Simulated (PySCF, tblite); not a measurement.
**C₃H₉FSeSi₂: geometry, infrared bands and NMR shifts**

What infrared bands and NMR shifts should C₃H₉FSeSi₂ (`C/C(=C\F)[SiH2][Se][SiH3]`) show?

Computed with tblite 0.8.0 and PySCF 2.14.0, with density-fitted response routines of our own, on a single molecule in the gas phase. Atoms are numbered from 0 throughout.

## Step 1: The starting structure

16 atoms, charge 0, multiplicity 1; geometry from: force field or distance geometry start.

Bonds of the start (Å): C0–C1 1.50, C1–C2 1.34, C2–F3 1.36, C1–Si4 1.85, Si4–Se5 2.28, Se5–Si6 2.28, C0–H7 1.11, C0–H8 1.11, C0–H9 1.10, C2–H10 1.09, Si4–H11 1.48, Si4–H12 1.47, Si6–H13 1.48, Si6–H14 1.47, Si6–H15 1.48.

## Step 2: Optimising the geometry with GFN2-xTB

What the job is given:

```
{"job": {"kind": "relax", "xc": "GFN2-xTB", "basis": "xTB"}, "charge": 0, "multiplicity": 1}
C     -1.194900     1.227900     0.711200
C     -1.082200     0.099000    -0.272900
C     -1.856000    -0.987900    -0.159400
F     -2.800800    -1.070200     0.812000
Si     0.188700     0.175800    -1.608200
Se     1.675800    -1.535000    -1.384200
Si     2.413500    -0.679400     0.601000
H     -1.009100     0.868500     1.747400
H     -2.220300     1.658900     0.658600
H     -0.474800     2.032900     0.493000
H     -1.772900    -1.807900    -0.867800
H     -0.488300     0.058200    -2.915200
H      0.904000     1.460500    -1.551000
H      3.530100    -1.502000     1.104400
H      2.867600     0.709800     0.410700
H      1.311900    -0.700000     1.594600
```

Started as:

```bash
OMP_NUM_THREADS=1 python probes_run.py task.json out
```

The driver reads the jobs from task.json and runs them one after another.

**Question.** This job is followed by: GFN2-xTB harmonic vibrations, gas phase; GIAO PBE0/pcSseg-1 NMR shielding, non-relativistic, gas phase. What will the session give for the following? strongest single infrared mode (GFN2-xTB); zero-point energy (GFN2-xTB); ¹³C shifts against TMS (PBE0/pcSseg-1); ¹H shifts against TMS (PBE0/pcSseg-1, means over atoms taken as alike); ¹⁹F shifts against CFCl3 (PBE0/pcSseg-1); ²⁹Si shifts against TMS (PBE0/pcSseg-1); ⁷⁷Se shifts against Me2Se (PBE0/pcSseg-1); surface potential, least and greatest.

The runs gave:

| quantity | value |
| --- | --- |
| strongest single infrared mode (GFN2-xTB) | 744 cm⁻¹, 576 km/mol |
| zero-point energy (GFN2-xTB) | 64.6 kcal/mol |
| ¹³C shifts against TMS (PBE0/pcSseg-1) | 166.6, 114.0, 15.1 ppm |
| ¹H shifts against TMS (PBE0/pcSseg-1, means over atoms taken as alike) | 6.91, 5.17, 4.63, 1.95 ppm |
| ¹⁹F shifts against CFCl3 (PBE0/pcSseg-1) | -92.9 ppm |
| ²⁹Si shifts against TMS (PBE0/pcSseg-1) | -30.4, -64.3 ppm |
| ⁷⁷Se shifts against Me2Se (PBE0/pcSseg-1) | -594 ppm |
| surface potential, least and greatest | -0.78 V and 1.29 V |

The optimisation took 110 steps and gained 0.220 eV; among the close pairs (by a distance rule), C1–Si4 changed most, from 1.845 to 1.887 Å. The lowest mode is imaginary (22i cm⁻¹), so the xTB geometry is not a minimum. The strongest single mode, at 744 cm⁻¹, is spread over several atoms, H13, H15, H14 among them. GFN2-xTB is a fitted tight-binding method: band positions and strengths are rough. Its intensities can rank the bands wrongly. H10 (hydrogen on an alkene CH) lies farthest downfield among hydrogen, at 6.91 ppm; olefinic region. At PBE0/pcSseg-1: The largest span, 382 ppm, is at Se5, where the paramagnetic term is -652 ppm. At PBE0/pcSseg-1, counted by nearest atom on the grid, the HOMO lies on Se5 76 %, the LUMO on C2 21 %; C1 15 %. Spin-orbit coupling is left out, which matters for shieldings and couplings at and beside the heavy atoms.

Wall-clock times with 16 atoms in the input: PBE0/pcSseg-1 NMR shielding in PySCF, 56 s, on one thread of Arm Neoverse V1. The hosts were shared with other jobs.
